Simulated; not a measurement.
# SiTe2: the cost of one run

Program: an electronic-structure code. Level of theory: DFT PBE, scalar-relativistic, plane waves, PAW. These are calculated values, not measurements.

### 1 The structure to begin with

Symmetry: Immm, No. 71, orthorhombic system. Conventional cell: a = 4.671 Å, b = 5.280 Å, c = 8.259 Å, α = 90.00°, β = 90.00°, γ = 90.00°. Si (site symmetry mmm) is surrounded by 2 Te at 2.28 Å. Te (site symmetry mm2) is surrounded by 1 Si at 2.28 Å.

As a file:

```cif
data_structure
_symmetry_space_group_name_H-M 'P 1'
_symmetry_Int_Tables_number 1
_cell_length_a 5.4291
_cell_length_b 5.4291
_cell_length_c 5.4291
_cell_angle_alpha 129.038
_cell_angle_beta 121.814
_cell_angle_gamma 80.967
_cell_volume 101.84
loop_
_atom_site_label
_atom_site_type_symbol
_atom_site_fract_x
_atom_site_fract_y
_atom_site_fract_z
_atom_site_occupancy
Si1 Si 0.50000 0.00000 0.50000 1
Te1 Te 0.77656 0.27656 0.50000 1
Te2 Te 0.22344 0.72344 0.50000 1
```

A structure generator made this guess: random cell by space group and Wyckoff sites (Immm, No. 71). The dimensions are guesses.

### 2 Probe: one point on a coarse mesh

The input, input.yaml:

```yaml
crystal:
  lattice:
    - [-2.33568355, 2.63977688, 4.12933046]
    - [2.33568355, -2.63977688, 4.12933046]
    - [2.33568355, 2.63977688, -4.12933046]
  atoms:
    - { symbol: Si, position: [0.5, 0.0, 0.5] }
    - { symbol: Te, position: [0.77656499, 0.27656499, 0.5] }
    - { symbol: Te, position: [0.22343501, 0.72343501, 0.5] }
basis:
  ecutwfc: 420
kpoints:
  mp_grid: { grid: [6, 6, 6] }
hamiltonian:
  xc: pbe
scf:
  occupations: { method: gaussian, width: 0.1 }
  lower_state_search: "off"
output:
  forces: true
  stress: true
  eigenvalues: true
```

On the command line:

```sh
$ dft run input.yaml --threads 1 --pin off --max-ram 2560MiB --backend cpu --events-out ev --progress --plain --runs-dir out
```

Q: Estimate wall time and peak memory on 1 thread of AMD EPYC (Zen 3), shared host.

About 7.7 s, with a peak of 0.43 GiB.
